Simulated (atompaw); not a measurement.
**Pseudopotential generation for Zn: PAW (atompaw), PBE**

Do these settings give a usable potential? It is generated, then checked for scattering, ghosts and hardness.

The numbers are computed with atompaw 4.2.0.5 (PBE, scalar-relativistic, spin-unpolarised reference atom).

## (1) Settings

Typed settings, in words:

```
element                 : zinc (Zn, Z = 30)
type                    : PAW
frozen core             : [Ar]
valence charge          : 12
reference configuration : 3d10 4s2 4p0
partial waves           : 4s (bound): rc 1.70 bohr; 4s channel at 0.85 Ry: rc 1.70 bohr; 4p (bound, empty): rc 3.00 bohr; 4p channel at 0.45 Ry: rc 3.00 bohr; 3d (bound): rc 1.15 bohr; 3d channel at 2.4 Ry: rc 1.15 bohr
local potential         : ultrasoft scheme with l = 3 at 0 Ry, radius 3.00 bohr
core correction         : smooth core density matched at 2.40 bohr
augmentation charge     : besselshape compensation charge, radius 2.30 bohr; PAW radius 3.00 bohr; waves and projectors: custom rrkj vanderbiltortho
```

## (2) The generation run

The input, Zn.input:

```
Zn 30
GGA-PBE scalarrelativistic loggrid 1500 logderivrange -3 5 201
4 4 3 0 0 0
4 1 0
0 0 0
c
c
c
v
c
c
v
v
2
3.00 2.30 3.00 2.40
y
0.85
n
y
0.45
n
y
2.4
n
custom rrkj vanderbiltortho besselshape
3 0 ultrasoft
1.70
1.70
3.00
3.00
1.15
1.15
PWSCFOUT
UPFDX 0.0125d0 UPFXMIN -7.d0 UPFZMESH 30.d0
END
```

The run is started by

```console
atompaw < Zn.input > Zn.log
```

Output in the file Zn (summary file):

```text
 Completed calculations for Zn (AE)

 Exchange-correlation type: GGA, Perdew-Burke-Ernzerhof

 Radial integration grid is logarithmic 
 r0 =   2.7940573E-04 h =   8.3821719E-03   n =      1500 rmax =   8.0000000E+01

 Scalar relativistic calculation

 AEatom converged in  35 iterations
   nz     =  30.00
   delta  =       9.608577959265E-17

 All Electron Orbital energies:         
  n  l      occupancy      energy
  1  0      2.0000000E+00 -7.0012894E+02
  2  0      2.0000000E+00 -8.5135850E+01
  3  0      2.0000000E+00 -9.4984032E+00
  4  0      2.0000000E+00 -4.3943888E-01
  2  1      6.0000000E+00 -7.3794732E+01
  3  1      6.0000000E+00 -6.1299703E+00
  4  1      0.0000000E+00 -8.1992200E-02
  3  2      1.0000000E+01 -7.4530839E-01

 Total energy
   Total                    :    -3592.03754354119701

 ---
 Completed calculations for Zn (SC)

 Exchange-correlation type: GGA, Perdew-Burke-Ernzerhof

 Radial integration grid is logarithmic 
 r0 =   2.7940573E-04 h =   8.3821719E-03   n =      1500 rmax =   8.0000000E+01

 Scalar relativistic calculation

 SCatom converged in   2 iterations
   nz     =  30.00
   delta  =       4.983138604742E-17

 Valence Electron Orbital energies:         
  n  l      occupancy      energy
   4  0      2.0000000E+00 -4.3943888E-01
   4  1      0.0000000E+00 -8.1992199E-02
   3  2      1.0000000E+01 -7.4530839E-01

 Total energy
   Total                    :    -3592.03754355156752
   Valence                  :     -243.75144039798184

 PAW parameters: 
       lmax =            2
         rc =    3.0177403361801325     
        irc =         1109
   rc_shape =    2.3076976326307137     
    rc_vloc =    3.0177403361801325     
    rc_core =    2.4064825555216163     
   Vloc: Non norm-conserving form with l= 3;e=   0.0000E+00
   Projector type: RRKJ pseudization + Vanderbilt ortho.
   Bessel compensation charge shape zeroed at   2.3077E+00

 Number of basis functions     6
 No.   n  nodes  l      Energy         Cp coeff         Occ
  1    4    3    0   -0.4394389E+00  0.2403846E+03  0.2000000E+01
  2  999    4    0    0.8500000E+00  0.1486527E+02  0.0000000E+00
  3    4    2    1   -0.8199220E-01  0.4617251E+03  0.0000000E+00
  4  999    3    1    0.4500000E+00  0.2517903E+02  0.0000000E+00
  5    3    0    2   -0.7453084E+00 -0.4752144E+00  0.1000000E+02
  6  999    1    2    0.2400000E+01 -0.6361682E-01  0.0000000E+00

 Eigenvalues of overlap operator (in the basis of projectors):
    1        2.31565422E-01
    2        9.14098975E-01
    3        1.12336053E+00
    4        6.01946631E+00
    5        8.16800394E+01
    6        1.48792144E+02

 Orbital leakage outside PAW augmentation regions
   orb  is_core?  %out_of_sphere
   1 0    T           0.00
   2 0    T           0.00
   3 0    T           0.00
   4 0    F          30.99
   2 1    T          -0.00
   3 1    T           0.00
   4 1    F          70.60
   3 2    F           0.72

 Summary of PAW energies
   Total valence energy     :   -243.75144102372948
   Smooth energy            :     72.51407826421698
   One center               :   -316.26551928794646
   Smooth kinetic           :     70.46779866956024
   Vloc energy              :      9.72424842139524
   Smooth exch-corr         :     -9.40709347891372
   One-center xc            :   -133.61543446599350
```

Wall time 4.8 s (1 thread of Intel Xeon Platinum 8375C at 2.90GHz, shared host).

All-electron and pseudo partial waves u(r) = r·R(r), from the program's wave files:

```
r (bohr)   3d AE   3d PS
   0.115  0.1643  0.0107
   0.231  0.5472  0.0795
   0.346  0.8469  0.2296
   0.462  1.0004  0.4412
   0.577  1.0358  0.6529
   0.692  1.0017  0.8056
   0.808  0.9330  0.8658
   0.923  0.8519  0.8406
   1.038  0.7691  0.7691
   1.154  0.6893  0.6893
   1.269  0.6163  0.6163
   1.385  0.5496  0.5496
   1.500  0.4905  0.4905
   1.615  0.4377  0.4377
   1.731  0.3904  0.3904
   1.846  0.3488  0.3488
   1.962  0.3116  0.3116
   2.077  0.2789  0.2789
   2.192  0.2498  0.2498
   2.308  0.2236  0.2236
   2.423  0.2005  0.2005
   2.538  0.1799  0.1799
   2.654  0.1613  0.1613
   2.769  0.1449  0.1449
   2.885  0.1300  0.1300
   3.000  0.1169  0.1169
```

## (3) Logarithmic derivatives

Taken from the files of the generation run. The phase is arctan(r·u′/u) with u = r·R, unwrapped, with energies in Ry. A pole is an energy at which the radial function vanishes at the test radius. The pseudo phase is shifted by a multiple of π to meet the all-electron one at the reference energy. Levels narrower than the energy grid can be missing from the poles. The last column is the largest difference on the grid between −1 and +1 Ry.

| channel | radius (bohr) | reference (Ry) | poles AE | poles PS | window around the reference with phases within 0.05 rad (Ry) | largest difference near zero (rad) |
| --- | --- | --- | --- | --- | --- | --- |
| s | 3.02 | -0.44 | 0.28 | 0.28 | the whole range | 0.000 |
| p | 3.02 | -0.08 | 1.15 | 1.15 | below 2.8 | 0.000 |
| d | 3.02 | -0.75 | -0.72, 2.75 | -0.72, 2.75 | below 4.9 | 0.013 |

Phases (rad) along the scan:

| E (Ry) | d AE | d PS | s AE | s PS |
| --- | --- | --- | --- | --- |
| -3.00 | 1.386 | 1.386 | 1.356 | 1.356 |
| -2.52 | 1.371 | 1.371 | 1.328 | 1.328 |
| -2.04 | 1.350 | 1.350 | 1.287 | 1.287 |
| -1.56 | 1.321 | 1.320 | 1.211 | 1.211 |
| -1.08 | 1.262 | 1.261 | 1.016 | 1.016 |
| -0.60 | -1.800 | -1.801 | -0.124 | -0.124 |
| -0.12 | -1.949 | -1.951 | -1.371 | -1.371 |
| 0.36 | -2.145 | -2.150 | -1.595 | -1.595 |
| 0.84 | -2.771 | -2.784 | -1.706 | -1.706 |
| 1.32 | -4.032 | -4.038 | -1.813 | -1.813 |
| 1.80 | -4.470 | -4.471 | -1.988 | -1.988 |
| 2.28 | -4.627 | -4.627 | -2.483 | -2.483 |
| 2.76 | -4.715 | -4.715 | -3.789 | -3.791 |
| 3.24 | -4.783 | -4.784 | -4.341 | -4.342 |
| 3.72 | -4.855 | -4.857 | -4.515 | -4.516 |
| 4.20 | -4.963 | -4.968 | -4.599 | -4.601 |
| 4.68 | -5.216 | -5.234 | -4.651 | -4.654 |

## (4) Plane-wave convergence, by spherical Bessel functions

A separate test, outside the generator: the pseudo-atom's Hamiltonian at the reference potential is diagonalised in spherical Bessel functions j_l(qr) that vanish at 20 bohr, with q² up to the cutoff.

All-electron valence levels (Ry): 4s -0.4394, 4p -0.0820, 3d -0.7453. The lowest levels of each channel (Ry) by cutoff; the last column sums, over occupied levels, occupation times the distance from the level at 400 Ry. A positive value at high cutoff is not a bound level.

| cutoff (Ry) | s #1 | p #1 | d #1 | f #1 | Σ f·Δε (mRy) |
| --- | --- | --- | --- | --- | --- |
| 8 | -0.4291 | -0.0819 | 0.0653 | 0.1142 | 8126.1 |
| 15 | -0.4392 | -0.0820 | 0.0647 | 0.1142 | 8100.3 |
| 30 | -0.4394 | -0.0820 | -0.1635 | 0.1142 | 5817.7 |
| 45 | -0.4394 | -0.0820 | -0.5808 | 0.1142 | 1644.6 |
| 70 | -0.4395 | -0.0820 | -0.7393 | 0.1142 | 60.1 |
| 100 | -0.4395 | -0.0820 | -0.7441 | 0.1142 | 12.1 |
| 110 | -0.4395 | -0.0820 | -0.7444 | 0.1142 | 8.7 |
| 160 | -0.4395 | -0.0820 | -0.7451 | 0.1142 | 1.3 |
| 180 | -0.4395 | -0.0820 | -0.7452 | 0.1142 | 0.8 |
| 230 | -0.4395 | -0.0820 | -0.7452 | 0.1142 | 0.2 |
| 400 | -0.4395 | -0.0820 | -0.7453 | 0.1142 | 0.0 |

The sum stays within 10 mRy from 110 Ry and within 1 mRy from 180 Ry. The sum leaves out empty levels, which can need more. Ghost test: no level below the all-electron spectrum of its channel (s, p, d, f tested).

## (5) Outcome

```
                                                quantity                     value
               cutoffs for 10 and 1 mRy, occupied levels         110 Ry and 180 Ry
                                            bound ghosts                none found
largest phase difference near zero energy, channels read                 0.013 rad
         lowest eigenvalue of the overlap (Bessel basis)                 0.724 (s)
        share of valence orbitals outside the PAW sphere  4s 31 %, 4p 71 %, 3d 1 %
                                                UPF file                   written
```

It counts as hard, with 110 Ry needed at the looser tolerance. The slowest occupied level is 3d: taken alone it needs 110 Ry to come within 1 mRy, against 15 Ry for 4s. It is free of bound ghosts as far as tested. Near zero energy the phases of the channels with partial waves agree within 0.013 rad.
